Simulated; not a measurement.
**CH7BrGeSi: vertical spin-state energies**

Which spin state of CH7BrGeSi lies lowest at this geometry? Aim: vertical spin-state energies, for CH7BrGeSi, run from a script. SMILES: [GeH3][CH2][SiH2]Br.

Computed with an electronic-structure code, driven from Python. Level of theory: r2SCAN0/6-31G*.

**1. The system**

Bond lengths: Ge1–C2 1.945 Å, C2–Si3 1.868 Å, Si3–Br4 2.257 Å, Ge1–H5 1.550 Å, Ge1–H6 1.550 Å, Ge1–H7 1.550 Å, C2–H8 1.109 Å, C2–H9 1.109 Å, Si3–H10 1.471 Å, Si3–H11 1.470 Å. Angles (14 of 18 angles, heavy atoms first): Ge1–C2–Si3 109.8°, C2–Si3–Br4 110.1°, Ge1–C2–H8 109.6°, Ge1–C2–H9 109.2°, Si3–C2–H8 109.5°, Si3–C2–H9 109.3°, C2–Ge1–H5 109.3°, C2–Ge1–H6 109.4°, C2–Ge1–H7 109.6°, C2–Si3–H10 109.6°, C2–Si3–H11 109.1°, Br4–Si3–H10 109.7°, Br4–Si3–H11 109.0°, H8–C2–H9 109.4°.

No structure file is read: the coordinates are typed or built in the script.

**2. Script**

Input file run_spin.py:

```python
"""Gap between spin states of CH7BrGeSi at one geometry."""

import dft as az

BASIS = "6-31G*"
XC = "r2scan0"

GEOMETRY = """
Ge   -1.55400    0.31580    0.10390
C    -0.02220   -0.72820   -0.48610
Si    1.54290   -0.03520    0.26240
Br    1.94030    2.03210   -0.55030
H    -2.84840   -0.28810   -0.49730
H    -1.63540    0.28080    1.65130
H    -1.39820    1.78190   -0.37400
H     0.04830   -0.69160   -1.59260
H    -0.14970   -1.78040   -0.15910
H     1.40490    0.02480    1.72520
H     2.67140   -0.91180   -0.08330
"""

molecule = az.Crystal.molecule()
for line in GEOMETRY.strip().splitlines():
    symbol, *xyz = line.split()
    molecule = molecule.atom(symbol, [float(v) for v in xyz])

calculation = molecule.calculation()
calculation = calculation.basis(gaussian=BASIS)
calculation = calculation.functional(XC)
calculation = calculation.accuracy("medium")
found = {}
for unpaired in [0, 2]:
    data = calculation.spin("collinear", total=unpaired).run().report
    s = unpaired / 2
    found[unpaired] = data["free_energy_ev"]
    print(f"2S+1 = {unpaired + 1}: E = {found[unpaired]:.5f} eV, <S^2> = {abs(data['mean_field']['state']['spin_squared']):.3f} (pure state {s * (s + 1):.2f})")
lowest = min(found, key=found.get)
for unpaired, e in found.items():
    print(f"multiplicity {unpaired + 1}: {23.060548 * (e - found[lowest]):.1f} kcal/mol above the lowest")
```

**3. The run**

The run is started by

```bash
$ python run_spin.py
```

What it wrote:

```text
2S+1 = 1: E = -135575.06592 eV, <S^2> = 0.000 (pure state 0.00)
2S+1 = 3: E = -135568.64126 eV, <S^2> = 2.007 (pure state 2.00)
multiplicity 1: 0.0 kcal/mol above the lowest
multiplicity 3: 148.2 kcal/mol above the lowest
```

Wall time 2.2 min (1 thread of Arm Neoverse V1, shared host); peak memory 0.69 GiB.

**4. What each run gave**

The 2 runs, in the order started:

```
run  2S+1  energy from run 1 (eV)  <S²>  SCF cycles  CPU time (s)
  1     1                  0.0000  0.00          16            22
  2     3                  6.4247  2.01          54           110
```

**5. Results**

```
        quantity             value
   runs compared                 2
          lowest  run 1 (2S+1 = 1)
next above it by          6.425 eV
```

What this shows: In order: multiplicity 1 (+0.00 eV) and multiplicity 3 (+6.42 eV), all at the one geometry. The geometry is a force-field or estimated start, not a minimum of this method, and the basis set is short of its limit. All parts are taken at fixed geometry, without zero-point energy.
